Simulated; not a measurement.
# GeAs+ (triplet): inputs that go wrong

2 inputs are run for GeAs+ (triplet) as typed; the log has to tell whether the result can be used and what must change.

The runs use an electronic-structure code, Gaussian basis; the settings change from run to run.

10 further runs of the same task are left out: 4 that didn't finish, 6 set aside as unsound or not needed.

**1. The geometry**

The geometry is a PBE0/def2-TZVP stationary point (not a proven minimum) of the parent state, kept for this charge and spin. No spin-orbit coupling is included. 

2 atoms, charge 1, spin multiplicity 3.

Atoms are counted from 1 here; the program's logs count them from 0.

Bond lengths: Ge1–As2 2.416 Å.

**2. Input 1**

in.yaml reads:

```yaml
crystal:
  periodic: [false, false, false]
  atoms:
    - {symbol: Ge, position_ang: [0.000000, 0.000000, 0.000000]}
    - {symbol: As, position_ang: [0.000000, 0.000000, 2.416100]}
basis:
  gaussian: {orbitals: cc-pVDZ, fitting: {mean_field: def2-universal-jkfit}}
total_charge: 1
magnetization: {spin_polarized: false, initial_magnetization: 2}
correlation: {method: sc_nevpt2, electrons: outside_noble_gas, active_space: {window: {electrons: 4, orbitals: 4}, states: [{multiplicity: 3, weights: [-1, 1]}]}}
```

The run is started by

```
$ dft run in.yaml --threads 1 --pin off --events-out ev --progress --plain --max-ram 2393MiB
```

Standard output:

```text
Error: set 0 asks for 2 states and needs as many positive weights; it has [-1.0, 1.0]
```

Wall time 0.03 s (1 thread of Arm Neoverse V1, shared host).

Diagnosis: The run was refused. The list of states asked for (weights, spin or count) can't be met. To mend it, mend what the message names.

**3. Input 2**

in.yaml reads:

```yaml
crystal:
  periodic: [false, false, false]
  atoms:
    - {symbol: Ge, position_ang: [0.000000, 0.000000, 0.000000]}
    - {symbol: As, position_ang: [0.000000, 0.000000, 2.416100]}
basis:
  gaussian: {orbitals: cc-pVDZ}
total_charge: 1
magnetization: {spin_polarized: false, initial_magnetization: 2}
correlation: {method: caspt2, electrons: outside_noble_gas}
accuracy: high
```

Launched as before.

Standard output:

```text
Error: YAML parse error: error: line 10 column 23: unknown variant `caspt2`, expected one of mp2, rpa, ccsd, ccsd_t, bccd, bccd_t, ccsdt, ccsdt_q, ccsdt_q_b, ccsdtq, fci, sc_nevpt2, fic_nevpt4_sd, fic_mrcisd_q, fic_mrcisd_q_relaxed
  --> <input>:10:23
   |
 8 | total_charge: 1
 9 | magnetization: {spin_polarized: false, initial_magnetization: 2}
10 | correlation: {method: caspt2, electrons: outside_noble_gas}
   |                       ^ unknown variant `caspt2`, expected one of mp2, rpa, ccsd, ccsd_t, bccd, bccd_t, ccsdt, ccsdt_q, ccsdt_q_b, ccsdtq, fci, sc_nevpt2, fic_nevpt4_sd, fic_mrcisd_q, fic_mrcisd_q_relaxed
11 | accuracy: high
   |
```

Wall time 0.03 s (1 thread of Arm Neoverse V1, shared host).

**Diagnosis.** The run was refused. The method's name isn't one that the program knows. To mend it, name one from the list in the message.

**4. How the runs ended**

```csv
input,level,ended,cause,time
1,"NEVPT2(4,4)/cc-pVDZ",refused,"the list of states asked for (weights, spin or count) can't be met",0.03 s
2,'caspt2'/cc-pVDZ,refused,the method's name isn't one that the program knows,0.03 s
```

2 refused.
